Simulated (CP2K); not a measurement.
# KF (SMILES [F][K]): PBE/DZVP-MOLOPT-SR-GTH (core potential)

What is the vertical ionisation energy of KF at PBE/DZVP-MOLOPT-SR-GTH (core potential)? 

Program for the calculation: CP2K 2026.2.

1 further run of the same task is left out (it didn't finish).

## 1. The molecule

KF: 2 atoms, total charge 0, spin state singlet. As SMILES, `[F][K]`. The coordinates come from a PBE0-D4/def2-TZVP relaxation.

Bond lengths: F1–K2 2.188 Å.

## 2. A single-point energy at PBE/DZVP-MOLOPT-SR-GTH (core potential)

File job.inp:

```
&GLOBAL
  PROJECT_NAME job
  RUN_TYPE ENERGY
  PRINT_LEVEL MEDIUM
&END GLOBAL

&FORCE_EVAL
  METHOD QS
  &DFT
    BASIS_SET_FILE_NAME BASIS_MOLOPT
    POTENTIAL_FILE_NAME GTH_POTENTIALS
    &QS
      METHOD GPW
      EPS_DEFAULT 1.0E-10
    &END QS
    &MGRID
      CUTOFF 400
      REL_CUTOFF 50
      NGRIDS 4
    &END MGRID
    &POISSON
      PERIODIC NONE
      POISSON_SOLVER MULTIPOLE
    &END POISSON
    &SCF
      SCF_GUESS ATOMIC
      EPS_SCF 1.0E-06
      MAX_SCF 150
      ADDED_MOS 5
      &DIAGONALIZATION
        ALGORITHM STANDARD
      &END DIAGONALIZATION
      &MIXING
        METHOD DIRECT_P_MIXING
        ALPHA 0.4
      &END MIXING
    &END SCF
    &XC
      &XC_FUNCTIONAL PBE
      &END XC_FUNCTIONAL
    &END XC
    &PRINT
      &MOMENTS
        PERIODIC F
        REFERENCE COM
        MAX_MOMENT 1
      &END MOMENTS
      &MO ON
        ENERGIES T
        OCCUPATION_NUMBERS T
        NDIGITS 6
        &EACH
          QS_SCF 0
        &END EACH
        ADD_LAST NUMERIC
      &END MO
      &HIRSHFELD OFF
      &END HIRSHFELD
    &END PRINT
  &END DFT
  &SUBSYS
    &CELL
      ABC 11.3 10.1 10.3
      PERIODIC NONE
    &END CELL
    &COORD
      F      6.581350     4.717700     5.618350
      K      4.718650     5.382300     4.681650
    &END COORD
    &KIND F
      BASIS_SET DZVP-MOLOPT-SR-GTH-q7
      POTENTIAL GTH-PBE-q7
    &END KIND
    &KIND K
      BASIS_SET DZVP-MOLOPT-SR-GTH-q9
      POTENTIAL GTH-PBE-q9
    &END KIND
  &END SUBSYS
&END FORCE_EVAL
```

Launch:

```bash
$ OMP_NUM_THREADS=1 cp2k.psmp job.inp > job.out
```

Log:

```text
CP2K| version string:                                       CP2K version 2026.2
[...]
 GLOBAL| Method name                                                        CP2K
[...]
 GLOBAL| Run type                                                         ENERGY
[...]
 DFT| Spin restricted Kohn-Sham (RKS) calculation                            RKS
 DFT| Multiplicity                                                             1
[...]
 DFT| Charge                                                                   0
[...]
 FUNCTIONAL| PBE:
 QS| Method:                                                                 GPW
[...]
 QS| Density cutoff [a.u.]:                                                200.0
[...]
 QS| Relative density cutoff [a.u.]:                                        25.0
[...]
                             - Atoms:                                          2
[...]
                             - Spherical basis functions:                     27
[...]
 Number of electrons:                                                         16
[...]
     1 P_Mix/Diag. 0.40E+00    1.5     0.98976316       -52.3741698798 -5.24E+01
[...]
    12 DIIS/Diag.  0.80E-06    1.5     0.00000092       -52.5331005012 -3.81E-11
  *** SCF run converged in    12 steps ***
[...]
  Overlap energy of the core charge distribution:               0.00000000000000
  Self energy of the core charge distribution:               -121.43662805657317
  Core Hamiltonian energy:                                     31.62975238657815
  Hartree energy:                                              46.34496011600272
  Exchange-correlation energy:                                 -9.07118494723686
  Total energy:                                               -52.53310050122916
[...]
                     Mulliken Population Analysis
 #  Atom  Element  Kind  Atomic population                           Net charge
       1     F        1          7.698018                             -0.698018
       2     K        2          8.301982                              0.698018
 # Total charge                             16.000000                  0.000000
[...]
  Dipole moment [Debye]
    X= -0.6670346E+01 Y=  0.2387008E+01 Z= -0.3361789E+01  Total=      7.8417442
 ENERGY| Total FORCE_EVAL ( QS ) energy [hartree]            -52.533100501229164
[...]
```

Run time: 20 s. Hardware: 1 thread of Arm Neoverse V1, shared host; peak memory 0.85 GiB.

## 3. The doublet cation

File job.inp:

```
&GLOBAL
 PROJECT_NAME job
 RUN_TYPE ENERGY
 PRINT_LEVEL MEDIUM
&END GLOBAL

&FORCE_EVAL
 METHOD QS
 &DFT
  BASIS_SET_FILE_NAME BASIS_MOLOPT
  POTENTIAL_FILE_NAME GTH_POTENTIALS
  CHARGE 1
  MULTIPLICITY 2
  UKS T
  &QS
   METHOD GPW
   EPS_DEFAULT 1.0E-10
  &END QS
  ! plane-wave cutoff in Ry
  &MGRID
   CUTOFF 400
   REL_CUTOFF 50
   NGRIDS 4
  &END MGRID
  &POISSON
   PERIODIC NONE
   POISSON_SOLVER MULTIPOLE
  &END POISSON
  ! SCF settings
  &SCF
   SCF_GUESS ATOMIC
   EPS_SCF 1.0E-06
   MAX_SCF 40
   &OT
    MINIMIZER DIIS
    PRECONDITIONER FULL_ALL
   &END OT
   &OUTER_SCF
    EPS_SCF 1.0E-06
    MAX_SCF 8
   &END OUTER_SCF
  &END SCF
  ! functional
  &XC
   &XC_FUNCTIONAL PBE
   &END XC_FUNCTIONAL
  &END XC
  &PRINT
   &MOMENTS
    PERIODIC F
    REFERENCE COM
    MAX_MOMENT 1
   &END MOMENTS
   &MO_CUBES
    NLUMO 5
    NHOMO -1
    WRITE_CUBE F
   &END MO_CUBES
   &HIRSHFELD OFF
   &END HIRSHFELD
  &END PRINT
 &END DFT
 &SUBSYS
  ! box in angstrom
  &CELL
   ABC 11.3 10.1 10.3
   PERIODIC NONE
  &END CELL
  &COORD
   F      0.946100    -0.362400     0.470400
   K     -0.916600     0.302200    -0.466300
  &END COORD
  &TOPOLOGY
   &CENTER_COORDINATES
   &END CENTER_COORDINATES
  &END TOPOLOGY
  &KIND F
   BASIS_SET DZVP-MOLOPT-SR-GTH-q7
   POTENTIAL GTH-PBE-q7
  &END KIND
  &KIND K
   BASIS_SET DZVP-MOLOPT-SR-GTH-q9
   POTENTIAL GTH-PBE-q9
  &END KIND
 &END SUBSYS
&END FORCE_EVAL
```

Launch:

```bash
$ OMP_NUM_THREADS=1 cp2k.psmp -i job.inp -o job.out
```

Log:

```text
CP2K| version string:                                       CP2K version 2026.2
[...]
 GLOBAL| Method name                                                        CP2K
[...]
 GLOBAL| Run type                                                         ENERGY
[...]
 DFT| Spin unrestricted (spin-polarized) Kohn-Sham calculation               UKS
 DFT| Multiplicity                                                             2
[...]
 DFT| Charge                                                                   1
[...]
 FUNCTIONAL| PBE:
 QS| Method:                                                                 GPW
[...]
 QS| Density cutoff [a.u.]:                                                200.0
[...]
 QS| Relative density cutoff [a.u.]:                                        25.0
[...]
                             - Atoms:                                          2
[...]
                             - Spherical basis functions:                     27
[...]
 Number of electrons:                                                          8
[...]
     1 OT DIIS     0.15E+00    2.4     0.20691469       -50.2673705238 -5.03E+01
[...]
    24 OT DIIS     0.15E+00    2.6     0.00000058       -52.1741537699 -5.23E-09
  *** SCF run converged in    24 steps ***
[...]
  Overlap energy of the core charge distribution:               0.00000000000000
  Self energy of the core charge distribution:               -121.43662805657317
  Core Hamiltonian energy:                                     31.21177530365161
  Hartree energy:                                              46.78017091152253
  Exchange-correlation energy:                                 -8.72947192854514
  Total energy:                                               -52.17415376994416
[...]
                     Mulliken Population Analysis
 #  Atom  Element  Kind  Atomic population (alpha,beta) Net charge  Spin moment
       1     F        1         3.966888     2.991174     0.041938     0.975714
       2     K        2         4.033112     4.008826     0.958062     0.024286
 # Total charge and spin        8.000000     7.000000     1.000000     1.000000
[...]
  Dipole moment [Debye]
    X= -0.2679429E+01 Y=  0.9374037E+00 Z= -0.1364826E+01  Total=      3.1497322
[...]
 WARNING : did not converge in ot_eigensolver
 number of iterations          299  exceeded maximum
 current gradient / target gradient   1.6163594124413033E-004  /    1.0000000000000001E-005
[...]
 HOMO - LUMO gap [eV] :    1.359996
 ENERGY| Total FORCE_EVAL ( QS ) energy [hartree]            -52.174153769944155
[...]
```

Run time: 2.8 min. Hardware: 1 thread of Arm Neoverse V1, shared host; peak memory 1.1 GiB.

## 4. Results

Level: PBE/DZVP-MOLOPT-SR-GTH (core potential).

| quantity | value |
| --- | --- |
| singlet KF: total energy | -52.53310 Eh |
| singlet KF: dipole moment | 7.84 D |
| singlet KF: HOMO energy | -4.56 eV |
| singlet KF: LUMO energy | -1.43 eV |
| singlet KF: HOMO–LUMO gap | 3.14 eV |
| doublet cation: total energy | -52.17415 Eh |
| doublet cation: HOMO energy (highest over α and β) | -16.53 eV |
| doublet cation: LUMO energy (lowest over α and β) | -15.17 eV |
| doublet cation: ⟨S²⟩ | 0.751 |
| vertical ionisation energy (to the doublet cation) | 9.767 eV |

Removing an electron at fixed nuclei costs 9.77 eV (942 kJ/mol). −ε(HOMO) before ionisation, 4.56 eV, is 5.20 eV below this ionisation energy.
